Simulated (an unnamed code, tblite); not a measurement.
**ZrEt2Cl2 (C4H10Cl2Zr): rung by rung**

An exercise on one series of results from a longer session: the logs are not shown, and one member is left open.

Method: as each input shows; program: unnamed code, Gaussian basis.

The runs, in order: GFN1-xTB, GFN2-xTB, PBE-D4/def2-TZVP, r2SCAN-D4/def2-TZVP, revPBE-D4/def2-TZVP, B2PLYP/def2-TZVP, PBE-QIDH/def2-TZVP, PBE-D4/def2-SVP, PBE0-D4/def2-SVP, CCSD(T)/def2-SVP, MP2/def2-TZVP, RPA/def2-TZVP.

2 further runs of the same task are left out: 2 set aside as unsound or not needed. Runs told in other sessions of the task aren't counted.

### The relaxed structure

The geometry is that of the singlet, from an earlier relaxation (PBE-D4/def2-SVP).

17 atoms, charge 0, spin multiplicity 1.

Bond lengths: Zr1–C2 2.198 Å, Zr1–C9 2.198 Å, Zr1–Cl16 2.363 Å, Zr1–Cl17 2.364 Å, C2–C3 1.533 Å, C2–H4 1.119 Å, C2–H5 1.118 Å, C3–H6 1.112 Å, C3–H7 1.110 Å, C3–H8 1.110 Å, C9–C10 1.533 Å, C9–H11 1.119 Å, C9–H12 1.118 Å, C10–H13 1.112 Å, C10–H14 1.110 Å, C10–H15 1.110 Å. Angles: C2–Zr1–C9 104.2°, C2–Zr1–Cl16 108.0°, C2–Zr1–Cl17 108.1°, C9–Zr1–Cl16 108.1°, C9–Zr1–Cl17 108.0°, Cl16–Zr1–Cl17 119.4°, Zr1–C2–C3 117.8°, Zr1–C2–H4 104.6°, Zr1–C2–H5 104.9°, C3–C2–H4 111.4°, C3–C2–H5 111.4°, H4–C2–H5 105.8°, C2–C3–H6 112.5°, C2–C3–H7 111.6°, C2–C3–H8 111.7°, H6–C3–H7 106.8°, H6–C3–H8 106.8°, H7–C3–H8 107.1° and more.

Formally the metal is d0. Zr takes a core potential in the def2 sets. No spin-orbit coupling is included.

PBE0-D4/def2-TZVP was run before; its log isn't repeated, and its numbers join the tables.

Set-up of the first run:

Tight binding, by tblite at 300 K electronic temperature and without a spin-polarisation term:

```python
tblite.interface.Calculator('GFN1-xTB', numbers, positions, charge=0, uhf=0).singlepoint()
```

Tight binding, by tblite at 300 K electronic temperature and without a spin-polarisation term:

```python
tblite.interface.Calculator('GFN2-xTB', numbers, positions, charge=0, uhf=0).singlepoint()
```

start.molden holds the orbitals of an earlier run on this state, given as this run's starting guess.

The input, in.yaml:

```yaml
crystal:
  periodic: [false, false, false]
  atoms:
    - {symbol: Zr, position_ang: [-0.627530, 0.011983, -0.444632]}
    - {symbol: C, position_ang: [-0.530270, -0.006613, 1.751594]}
    - {symbol: C, position_ang: [-1.849730, 0.079455, 2.527572]}
    - {symbol: H, position_ang: [0.150910, 0.842251, 2.009968]}
    - {symbol: H, position_ang: [0.033490, -0.938215, 2.006610]}
    - {symbol: H, position_ang: [-1.697669, 0.058376, 3.629222]}
    - {symbol: H, position_ang: [-2.399444, 1.015833, 2.296963]}
    - {symbol: H, position_ang: [-2.525780, -0.766078, 2.281454]}
    - {symbol: C, position_ang: [1.476336, -0.043518, -1.079813]}
    - {symbol: C, position_ang: [1.771445, -0.056640, -2.584231]}
    - {symbol: H, position_ang: [1.900400, -0.945944, -0.572724]}
    - {symbol: H, position_ang: [1.949036, 0.837645, -0.578818]}
    - {symbol: H, position_ang: [2.861369, -0.088590, -2.803853]}
    - {symbol: H, position_ang: [1.317703, -0.938541, -3.082983]}
    - {symbol: H, position_ang: [1.369153, 0.847177, -3.087843]}
    - {symbol: Cl, position_ang: [-1.541634, 2.085432, -1.115845]}
    - {symbol: Cl, position_ang: [-1.657803, -1.994015, -1.152610]}
basis:
  gaussian: {orbitals: def2-TZVP, initial_orbitals: start.molden}
hamiltonian: {xc: pbe, dispersion: d4}
scf: {omitted_lower_state_checks: [starts]}
output: {orbitals: {seedname: orbitals}}
```

Command:

```sh
$ dft run in.yaml --threads 4 --pin off --events-out ev --progress --plain --max-ram 4787MiB
```

Steps of the session up to this table: PBE-D4/def2-TZVP; r2SCAN-D4/def2-TZVP; revPBE-D4/def2-TZVP; B2PLYP/def2-TZVP; PBE-QIDH/def2-TZVP; PBE-D4/def2-SVP; PBE0-D4/def2-SVP; CCSD(T)/def2-SVP; MP2/def2-TZVP; RPA/def2-TZVP.

One of the session's tables, all rows but one given; the rest of the session is left out.

It belongs to the step «Binding energy». 

```
           method  binding an atom (eV)
      HF/def2-SVP                 3.095
     HF/def2-TZVP                 3.041
 PBE0-D4/def2-SVP                 4.098
PBE0-D4/def2-TZVP                 4.053
     MP2/def2-SVP                 3.916
    MP2/def2-TZVP                     ?
    CCSD/def2-SVP                 3.844
 CCSD(T)/def2-SVP                 3.887
```

Estimate the missing values for MP2/def2-TZVP.

**Answer.** binding an atom (eV): 3.962. In the column «binding an atom (eV)» it lies between MP2/def2-SVP (3.916) and PBE0-D4/def2-TZVP (4.053).

To keep in mind: Free atoms were run apart at each level; binding is atoms less cluster, divided by the number of atoms, without zero-point or spin-orbit terms.

Timing (inputs of 17 atoms), wall time on Arm Neoverse V1: PBE0-D4/def2-SVP single point in the unnamed code, 4.1 s on 4 threads; revPBE-D4/def2-TZVP single point in the unnamed code, 4.6 s on 4 threads; PBE0-D4/def2-TZVP single point in the unnamed code, 8.5 s on 4 threads; MP2/def2-TZVP single point in the unnamed code, 9 s on 4 threads; CCSD(T)/def2-SVP single point in the unnamed code, 1.8 min on 4 threads. Each time covers all that its run computed. The hosts were shared with other jobs. The unnamed code was a development build.
